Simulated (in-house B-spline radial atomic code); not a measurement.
# Lv⁴⁺: excited configurations

Aim: the energies of several excited configurations of Lv⁴⁺ above a reference configuration, each from its own self-consistent run.

The numbers are computed with in-house B-spline radial atomic code version 1 (Dirac-Hartree-Fock, average of configuration, Fermi nucleus, basis-set limit), except any that are marked as measured or tabulated.

## Step 1: What is computed

* element: livermorium (Z = 116)
* charge: +4
* electrons: 112
* configuration: [Rn] 5f14 6d10 7s2
* Hamiltonian: Dirac-Coulomb
* nucleus: Fermi, rms radius 6.123 fm

Outer shells as boxes (Hund's rule):

[Rn] 5f14 6d10 7s2
```
[Rn] core
5f [↑↓][↑↓][↑↓][↑↓][↑↓][↑↓][↑↓]
6d [↑↓][↑↓][↑↓][↑↓][↑↓]
7s [↑↓]
```

The configuration is taken from the isoelectronic series, and need not be the lowest at this charge.

Input settings:

```ini
Z = 116
electrons = 112.0
configuration = [Rn] 5f14 6d10 7s2
hamiltonian = dirac
method = hf
spin_polarised = False
nucleus = fermi
rms_radius = 6.122588435307758
mass_number = 293
atomic_mass = 293.204583
speed_of_light = 137.035999084
```

The reference is known from an earlier run: -52203.350025 hartree in all. Up to eight levels, counted from the top:

| orbital | occupation | energy (eV) | <r> (bohr) |
| --- | --- | --- | --- |
| 6s1/2 | 2 | -250.86 | 0.8522 |
| 6p1/2 | 2 | -201.99 | 0.9002 |
| 5f5/2 | 6 | -185.31 | 0.6347 |
| 5f7/2 | 8 | -176.52 | 0.6491 |
| 6p3/2 | 4 | -136.31 | 1.112 |
| 6d3/2 | 4 | -74.304 | 1.327 |
| 6d5/2 | 6 | -68.633 | 1.407 |
| 7s1/2 | 2 | -61.267 | 1.863 |

## Step 2: Run with [Rn] 5f14 6d10 7s1 11f1

Settings: those of step 1 with these lines changed.

```diff
@@ -2,3 +2,3 @@
 electrons = 112.0
-configuration = [Rn] 5f14 6d10 7s2
+configuration = [Rn] 5f14 6d10 7s1 11f1
 hamiltonian = dirac
```

The program writes no log. Results of the run, from its result record (rounded, main fields):

```text
status: converged
iterations: 10
energy [hartree]: {"total": -52201.2800072, "kinetic": 77745.4887502, "nuclear": -147352.260566, "coulomb": 18127.4888837, "exact_exchange": -721.997075543}
breit [hartree]: {"gaunt": 102.2975, "retardation": -10.19632, "frequency_dependence": -2.971647}
qed [hartree]: {"uehling": -40.72452, "wichmann_kroll": 2.615204}
recoil [hartree]: 0.0442136
orbitals [hartree, bohr; first row names the columns]:
  - ["name", "occ", "eps", "<r>"]
  - ["1s1/2", 2.0, -7797.2347, 0.0091518]
  - ["2s1/2", 2.0, -1623.7192, 0.037476]
  - ["2p1/2", 2.0, -1585.2971, 0.028698]
  - ["2p3/2", 4.0, -1095.6261, 0.042825]
  - ["3s1/2", 2.0, -444.6471, 0.10001]
  - ["3p1/2", 2.0, -425.25245, 0.092046]
  - ["3p3/2", 4.0, -305.34349, 0.11715]
  - ["3d3/2", 4.0, -274.53132, 0.099762]
  - ["3d5/2", 6.0, -255.14611, 0.10643]
  - ["4s1/2", 2.0, -133.09406, 0.21485]
  - ["4p1/2", 2.0, -123.35312, 0.20995]
  - ["4p3/2", 4.0, -88.490755, 0.25451]
  - ["4d3/2", 4.0, -73.229112, 0.24566]
  - ["4d5/2", 6.0, -67.810225, 0.25729]
  - ["5s1/2", 2.0, -38.248057, 0.42486]
  - ["5p1/2", 2.0, -33.717637, 0.4302]
  - ["5p3/2", 4.0, -23.554599, 0.51462]
  - ["4f5/2", 6.0, -47.863894, 0.23631]
  - ["4f7/2", 8.0, -46.270308, 0.24168]
  - ["5d3/2", 4.0, -16.845044, 0.54016]
  - ["5d5/2", 6.0, -15.41514, 0.56447]
  - ["6s1/2", 2.0, -9.6458854, 0.85351]
  - ["6p1/2", 2.0, -7.8574053, 0.89929]
  - ["6p3/2", 4.0, -5.4342038, 1.1058]
  - ["5f5/2", 6.0, -7.2485589, 0.63455]
  - ["5f7/2", 8.0, -6.9255402, 0.64893]
  - ["6d3/2", 4.0, -3.1444507, 1.3118]
  - ["6d5/2", 6.0, -2.9301782, 1.388]
  - ["7s1/2", 1.0, -2.6432386, 1.8226]
  - ["11f5/2", 0.42857, -0.16418705, 21.664]
  - ["11f7/2", 0.57143, -0.16373714, 21.733]
sum_r [bohr^k]: {"-1": 1271.578, "1": 73.30296, "2": 576.7856}
energy_minus_base [hartree]: 2.07001826
```

Run time: 4 s. Hardware: 1 thread, shared host.

energy_minus_base is the energy less that of the reference run.

Radial density 4πr²n(r) and radial functions P(r) = rR(r):

```csv
r (bohr),4πr²n,7s1/2,11f7/2
0.00208,164.9,0.0995,0.0000
0.00361,211.8,0.0956,0.0000
0.00628,216.4,0.0566,0.0000
0.0109,183.5,-0.0308,0.0000
0.0190,204.8,-0.1285,0.0003
0.0330,232.0,-0.0881,0.0018
0.0574,203.0,0.1465,0.0083
0.0997,228.2,0.0715,0.0255
0.173,183.4,-0.2590,0.0367
0.301,107.5,0.3014,-0.0107
0.524,79.09,-0.1927,-0.0568
0.911,30.76,-0.2065,0.0309
1.58,9.739,0.8859,0.1197
2.75,0.4567,0.4071,-0.0185
4.79,0.005504,0.0179,-0.0728
8.33,0.001569,0.0000,0.0419
14.5,0.02353,0.0000,0.1514
25.2,0.09147,0.0000,-0.3025
43.8,1.983e-05,0.0000,-0.0045
76.1,1.609e-14,0.0000,0.0000
```

On the record's full grid the radial density has clear maxima near r = 0.0048, 0.033, 0.076, 0.17, 6.3, 11, 25 bohr.

X-ray form factor of the spherical density:

```csv
sinθ/λ (1/Å),f (electrons)
0,112.000
0.1,107.635
0.2,99.214
0.3,89.068
0.4,79.607
0.6,65.002
0.8,54.586
1,46.734
1.4,36.177
1.8,29.332
2.5,20.607
4,12.537
6,8.080
```

## Step 3: Run with [Xe] 4f14 5d10 5f14 6s2 6p5 6d10 7s2 8d1

Settings: those of step 2 with these lines changed.

```diff
@@ -2,3 +2,3 @@
 electrons = 112.0
-configuration = [Rn] 5f14 6d10 7s1 11f1
+configuration = [Xe] 4f14 5d10 5f14 6s2 6p5 6d10 7s2 8d1
 hamiltonian = dirac
```

Main fields:

```text
status: converged
iterations: 10
energy [hartree]: {"total": -52198.2027034, "kinetic": 77741.6690555, "nuclear": -147334.81054, "coulomb": 18115.9967861, "exact_exchange": -721.058004989}
breit [hartree]: {"gaunt": 102.2833, "retardation": -10.19444, "frequency_dependence": -2.970376}
qed [hartree]: {"uehling": -40.7273, "wichmann_kroll": 2.615323}
recoil [hartree]: 0.04423279
orbitals [hartree, bohr; first row names the columns]:
  - ["name", "occ", "eps", "<r>"]
  - ["1s1/2", 2.0, -7797.3955, 0.0091517]
  - ["2s1/2", 2.0, -1623.8597, 0.037476]
  - ["2p1/2", 2.0, -1585.4377, 0.028698]
  - ["2p3/2", 4.0, -1095.7613, 0.042824]
  - ["3s1/2", 2.0, -444.77385, 0.10001]
  - ["3p1/2", 2.0, -425.37644, 0.092046]
  - ["3p3/2", 4.0, -305.46676, 0.11715]
  - ["3d3/2", 4.0, -274.65698, 0.099761]
  - ["3d5/2", 6.0, -255.27137, 0.10643]
  - ["4s1/2", 2.0, -133.21561, 0.21484]
  - ["4p1/2", 2.0, -123.47093, 0.20996]
  - ["4p3/2", 4.0, -88.608393, 0.25452]
  - ["4d3/2", 4.0, -73.349049, 0.24565]
  - ["4d5/2", 6.0, -67.930324, 0.25728]
  - ["5s1/2", 2.0, -38.360901, 0.42481]
  - ["5p1/2", 2.0, -33.824623, 0.43047]
  - ["5p3/2", 4.0, -23.660499, 0.51511]
  - ["4f5/2", 6.0, -47.984331, 0.2363]
  - ["4f7/2", 8.0, -46.390901, 0.24167]
  - ["5d3/2", 4.0, -16.95045, 0.53955]
  - ["5d5/2", 6.0, -15.522455, 0.56387]
  - ["5f5/2", 6.0, -7.3458079, 0.63263]
  - ["5f7/2", 8.0, -7.0242831, 0.64682]
  - ["6s1/2", 2.0, -9.6664094, 0.84798]
  - ["6p1/2", 1.6667, -7.9055805, 0.89531]
  - ["6p3/2", 3.3333, -5.4694059, 1.0995]
  - ["6d3/2", 4.0, -3.1288368, 1.2981]
  - ["6d5/2", 6.0, -2.9027102, 1.3721]
  - ["7s1/2", 2.0, -2.5594829, 1.8045]
  - ["8d3/2", 0.4, -0.58986228, 5.9135]
  - ["8d5/2", 0.6, -0.57609233, 6.0688]
sum_r [bohr^k]: {"-1": 1271.428, "1": 58.13371, "2": 89.78562}
energy_minus_base [hartree]: 5.14732208
```

Wall time 2.3 s (1 thread, shared host).

## Step 4: [Xe] 4f14 5d9 5f14 6s2 6p6 6d10 7s2 10g1

Settings: those of step 3 with these lines changed.

```diff
@@ -2,3 +2,3 @@
 electrons = 112.0
-configuration = [Xe] 4f14 5d10 5f14 6s2 6p5 6d10 7s2 8d1
+configuration = [Xe] 4f14 5d9 5f14 6s2 6p6 6d10 7s2 10g1
 hamiltonian = dirac
```

Main fields:

```text
status: converged
iterations: 10
energy [hartree]: {"total": -52188.2148832, "kinetic": 77736.5673417, "nuclear": -147269.665467, "coulomb": 18064.4247489, "exact_exchange": -719.541506472}
breit [hartree]: {"gaunt": 102.2808, "retardation": -10.19331, "frequency_dependence": -2.971787}
qed [hartree]: {"uehling": -40.73112, "wichmann_kroll": 2.615597}
recoil [hartree]: 0.04423408
orbitals [hartree, bohr; first row names the columns]:
  - ["name", "occ", "eps", "<r>"]
  - ["1s1/2", 2.0, -7797.9928, 0.0091518]
  - ["2s1/2", 2.0, -1624.4896, 0.037476]
  - ["2p1/2", 2.0, -1586.0658, 0.028698]
  - ["2p3/2", 4.0, -1096.39, 0.042824]
  - ["3s1/2", 2.0, -445.3692, 0.1]
  - ["3p1/2", 2.0, -425.97708, 0.092041]
  - ["3p3/2", 4.0, -306.05508, 0.11714]
  - ["3d3/2", 4.0, -275.25017, 0.099758]
  - ["3d5/2", 6.0, -255.86135, 0.10643]
  - ["4s1/2", 2.0, -133.77032, 0.21482]
  - ["4p1/2", 2.0, -124.02547, 0.20993]
  - ["4p3/2", 4.0, -89.154481, 0.25445]
  - ["4d3/2", 4.0, -73.88671, 0.24582]
  - ["4d5/2", 6.0, -68.465127, 0.25748]
  - ["5s1/2", 2.0, -38.819183, 0.42405]
  - ["5p1/2", 2.0, -34.262207, 0.42927]
  - ["5p3/2", 4.0, -24.038543, 0.51309]
  - ["4f5/2", 6.0, -48.531574, 0.23618]
  - ["4f7/2", 8.0, -46.936956, 0.24155]
  - ["5d3/2", 3.6, -17.364389, 0.54044]
  - ["5d5/2", 5.4, -15.923022, 0.56464]
  - ["5f5/2", 6.0, -7.6897419, 0.62767]
  - ["5f7/2", 8.0, -7.3593457, 0.64138]
  - ["6s1/2", 2.0, -9.9986038, 0.84436]
  - ["6p1/2", 2.0, -8.1785672, 0.88987]
  - ["6p3/2", 4.0, -5.6815342, 1.0917]
  - ["6d3/2", 4.0, -3.3272513, 1.2796]
  - ["6d5/2", 6.0, -3.0978879, 1.3523]
  - ["7s1/2", 2.0, -2.7153986, 1.7901]
  - ["10g7/2", 0.44444, -0.12744337, 27.263]
  - ["10g9/2", 0.55556, -0.12753877, 27.238]
sum_r [bohr^k]: {"-1": 1270.867, "1": 79.50418, "2": 889.8405}
energy_minus_base [hartree]: 15.1351422
```

Run time: 4.6 s. Hardware: 1 thread, shared host.

## Step 5: Configuration [Rn] 5f14 6d10 7s1 11p1

Settings: those of step 4 with these lines changed.

```diff
@@ -2,3 +2,3 @@
 electrons = 112.0
-configuration = [Xe] 4f14 5d9 5f14 6s2 6p6 6d10 7s2 10g1
+configuration = [Rn] 5f14 6d10 7s1 11p1
 hamiltonian = dirac
```

Main fields:

```text
status: converged
iterations: 10
energy [hartree]: {"total": -52201.3714289, "kinetic": 77745.6127484, "nuclear": -147355.205319, "coulomb": 18130.2184209, "exact_exchange": -721.997279066}
breit [hartree]: {"gaunt": 102.2977, "retardation": -10.19634, "frequency_dependence": -2.971661}
qed [hartree]: {"uehling": -40.72453, "wichmann_kroll": 2.615205}
recoil [hartree]: 0.0442137
orbitals [hartree, bohr; first row names the columns]:
  - ["name", "occ", "eps", "<r>"]
  - ["1s1/2", 2.0, -7797.2094, 0.0091518]
  - ["2s1/2", 2.0, -1623.6943, 0.037476]
  - ["2p1/2", 2.0, -1585.2721, 0.028698]
  - ["2p3/2", 4.0, -1095.6012, 0.042825]
  - ["3s1/2", 2.0, -444.62245, 0.10001]
  - ["3p1/2", 2.0, -425.22779, 0.092046]
  - ["3p3/2", 4.0, -305.31886, 0.11715]
  - ["3d3/2", 4.0, -274.50665, 0.099762]
  - ["3d5/2", 6.0, -255.12145, 0.10643]
  - ["4s1/2", 2.0, -133.06947, 0.21485]
  - ["4p1/2", 2.0, -123.32853, 0.20995]
  - ["4p3/2", 4.0, -88.46617, 0.25451]
  - ["4d3/2", 4.0, -73.204496, 0.24566]
  - ["4d5/2", 6.0, -67.785611, 0.25729]
  - ["5s1/2", 2.0, -38.223514, 0.42486]
  - ["5p1/2", 2.0, -33.693083, 0.4302]
  - ["5p3/2", 4.0, -23.530057, 0.51462]
  - ["4f5/2", 6.0, -47.83927, 0.23631]
  - ["4f7/2", 8.0, -46.245684, 0.24168]
  - ["5d3/2", 4.0, -16.82046, 0.54016]
  - ["5d5/2", 6.0, -15.390559, 0.56447]
  - ["6s1/2", 2.0, -9.6216197, 0.85351]
  - ["6p1/2", 2.0, -7.8331099, 0.89928]
  - ["6p3/2", 4.0, -5.4099278, 1.1058]
  - ["5f5/2", 6.0, -7.2239795, 0.63456]
  - ["5f7/2", 8.0, -6.9009633, 0.64894]
  - ["6d3/2", 4.0, -3.1200574, 1.3119]
  - ["6d5/2", 6.0, -2.9057753, 1.3881]
  - ["7s1/2", 1.0, -2.6193902, 1.8225]
  - ["11p1/2", 0.33333, -0.26819868, 13.869]
  - ["11p3/2", 0.66667, -0.24892977, 14.948]
sum_r [bohr^k]: {"-1": 1271.604, "1": 66.18818, "2": 284.9897}
energy_minus_base [hartree]: 1.9785966
```

Wall time 2.1 s (1 thread, shared host).

## Step 6: Run with [Xe] 4f14 5d9 5f14 6s2 6p6 6d10 7s2 8d1

Settings: those of step 5 with these lines changed.

```diff
@@ -2,3 +2,3 @@
 electrons = 112.0
-configuration = [Rn] 5f14 6d10 7s1 11p1
+configuration = [Xe] 4f14 5d9 5f14 6s2 6p6 6d10 7s2 8d1
 hamiltonian = dirac
```

Main fields:

```text
status: converged
iterations: 10
energy [hartree]: {"total": -52188.6709413, "kinetic": 77736.9900478, "nuclear": -147286.772886, "coulomb": 18080.6683225, "exact_exchange": -719.55642523}
breit [hartree]: {"gaunt": 102.281, "retardation": -10.19334, "frequency_dependence": -2.971786}
qed [hartree]: {"uehling": -40.73107, "wichmann_kroll": 2.615594}
recoil [hartree]: 0.04423484
orbitals [hartree, bohr; first row names the columns]:
  - ["name", "occ", "eps", "<r>"]
  - ["1s1/2", 2.0, -7797.8449, 0.0091518]
  - ["2s1/2", 2.0, -1624.3416, 0.037476]
  - ["2p1/2", 2.0, -1585.9179, 0.028698]
  - ["2p3/2", 4.0, -1096.2421, 0.042824]
  - ["3s1/2", 2.0, -445.22165, 0.1]
  - ["3p1/2", 2.0, -425.82951, 0.092041]
  - ["3p3/2", 4.0, -305.90764, 0.11714]
  - ["3d3/2", 4.0, -275.10265, 0.099758]
  - ["3d5/2", 6.0, -255.71387, 0.10643]
  - ["4s1/2", 2.0, -133.62321, 0.21482]
  - ["4p1/2", 2.0, -123.87839, 0.20993]
  - ["4p3/2", 4.0, -89.007496, 0.25445]
  - ["4d3/2", 4.0, -73.739756, 0.24582]
  - ["4d5/2", 6.0, -68.318198, 0.25748]
  - ["5s1/2", 2.0, -38.672691, 0.42405]
  - ["5p1/2", 2.0, -34.115802, 0.42928]
  - ["5p3/2", 4.0, -23.892282, 0.5131]
  - ["4f5/2", 6.0, -48.38455, 0.23618]
  - ["4f7/2", 8.0, -46.789944, 0.24155]
  - ["5d3/2", 3.6, -17.218253, 0.54045]
  - ["5d5/2", 5.4, -15.776935, 0.56464]
  - ["5f5/2", 6.0, -7.5437769, 0.62771]
  - ["5f7/2", 8.0, -7.2134089, 0.64142]
  - ["6s1/2", 2.0, -9.8535001, 0.84444]
  - ["6p1/2", 2.0, -8.0338905, 0.88995]
  - ["6p3/2", 4.0, -5.5376513, 1.0919]
  - ["6d3/2", 4.0, -3.184363, 1.2802]
  - ["6d5/2", 6.0, -2.9553307, 1.3531]
  - ["7s1/2", 2.0, -2.5756293, 1.7933]
  - ["8d3/2", 0.4, -0.59193935, 5.8913]
  - ["8d5/2", 0.6, -0.57812734, 6.0462]
sum_r [bohr^k]: {"-1": 1271.014, "1": 58.25512, "2": 89.52281}
energy_minus_base [hartree]: 14.6790842
```

Run time: 2.2 s. Hardware: 1 thread, shared host.

## Step 7: Configuration [Rn] 5f14 6d10 7s1 7f1

Settings: those of step 6 with these lines changed.

```diff
@@ -2,3 +2,3 @@
 electrons = 112.0
-configuration = [Xe] 4f14 5d9 5f14 6s2 6p6 6d10 7s2 8d1
+configuration = [Rn] 5f14 6d10 7s1 7f1
 hamiltonian = dirac
```

Main fields:

```text
status: converged
iterations: 10
energy [hartree]: {"total": -52201.6777848, "kinetic": 77745.8429521, "nuclear": -147370.836059, "coulomb": 18145.3361772, "exact_exchange": -722.020855502}
breit [hartree]: {"gaunt": 102.2972, "retardation": -10.19627, "frequency_dependence": -2.971634}
qed [hartree]: {"uehling": -40.72448, "wichmann_kroll": 2.615202}
recoil [hartree]: 0.04421383
orbitals [hartree, bohr; first row names the columns]:
  - ["name", "occ", "eps", "<r>"]
  - ["1s1/2", 2.0, -7797.0743, 0.0091518]
  - ["2s1/2", 2.0, -1623.5584, 0.037476]
  - ["2p1/2", 2.0, -1585.1364, 0.028698]
  - ["2p3/2", 4.0, -1095.4651, 0.042825]
  - ["3s1/2", 2.0, -444.48552, 0.10001]
  - ["3p1/2", 2.0, -425.09096, 0.092046]
  - ["3p3/2", 4.0, -305.18191, 0.11715]
  - ["3d3/2", 4.0, -274.36983, 0.099762]
  - ["3d5/2", 6.0, -254.98456, 0.10643]
  - ["4s1/2", 2.0, -132.93253, 0.21485]
  - ["4p1/2", 2.0, -123.19161, 0.20995]
  - ["4p3/2", 4.0, -88.329328, 0.25451]
  - ["4d3/2", 4.0, -73.067674, 0.24566]
  - ["4d5/2", 6.0, -67.648793, 0.25729]
  - ["5s1/2", 2.0, -38.086873, 0.42487]
  - ["5p1/2", 2.0, -33.556535, 0.4302]
  - ["5p3/2", 4.0, -23.393696, 0.51462]
  - ["4f5/2", 6.0, -47.702493, 0.23631]
  - ["4f7/2", 8.0, -46.108911, 0.24168]
  - ["5d3/2", 4.0, -16.684272, 0.54016]
  - ["5d5/2", 6.0, -15.254378, 0.56448]
  - ["6s1/2", 2.0, -9.4850997, 0.85356]
  - ["6p1/2", 2.0, -7.696821, 0.89939]
  - ["6p3/2", 4.0, -5.2744132, 1.1063]
  - ["5f5/2", 6.0, -7.0881061, 0.63456]
  - ["5f7/2", 8.0, -6.7650958, 0.64894]
  - ["6d3/2", 4.0, -2.987379, 1.3137]
  - ["6d5/2", 6.0, -2.7737435, 1.3905]
  - ["7s1/2", 1.0, -2.491359, 1.8277]
  - ["7f5/2", 0.42857, -0.56309792, 5.4402]
  - ["7f7/2", 0.57143, -0.56125937, 5.4772]
sum_r [bohr^k]: {"-1": 1271.738, "1": 57.09051, "2": 82.01986}
energy_minus_base [hartree]: 1.67224073
```

Wall time 2.1 s (1 thread, shared host).

## Step 8: All configurations in order

| net move | configuration | energy above the reference (eV) | largest <r> (bohr) |
| --- | --- | --- | --- |
| 7s → 7f | [Rn] 5f14 6d10 7s1 7f1 | 45.504 | 5.48 |
| 7s → 11p | [Rn] 5f14 6d10 7s1 11p1 | 53.840 | 14.9 |
| 7s → 11f | [Rn] 5f14 6d10 7s1 11f1 | 56.328 | 21.7 |
| 6p → 8d | [Xe] 4f14 5d10 5f14 6s2 6p5 6d10 7s2 8d1 | 140.07 | 6.07 |
| 5d → 8d | [Xe] 4f14 5d9 5f14 6s2 6p6 6d10 7s2 8d1 | 399.44 | 6.05 |
| 5d → 10g | [Xe] 4f14 5d9 5f14 6s2 6p6 6d10 7s2 10g1 | 411.85 | 27.3 |

Quantum defects of the promoted electron, δ = n − ζ/√(−2ε) with ζ = 5 and ε its orbital energy in hartree:

| promotion | δ |
| --- | --- |
| 7s → 11p | 4.003 |
| 7s → 11f | 2.268 |
| 6p → 8d | 3.364 |
| 5d → 8d | 3.372 |
| 5d → 10g | 0.098 |

At the bottom stands 7s → 7f (45.504 eV), at the top 5d → 10g (411.85 eV). 3 of them lie more than 2 % above the ionisation threshold that Koopmans' theorem gives (61.267 eV), where such states can decay by emitting an electron. Of those tabulated, the defect is largest for 11p (4.00) and least for 10g (0.10): low angular momentum penetrates the core, high angular momentum stays outside it. Two partly filled shells share a symmetry and can mix in the average, which may lower the energy, for: 5d → 8d. These are averages over configurations, without correlation, not spectroscopic levels.
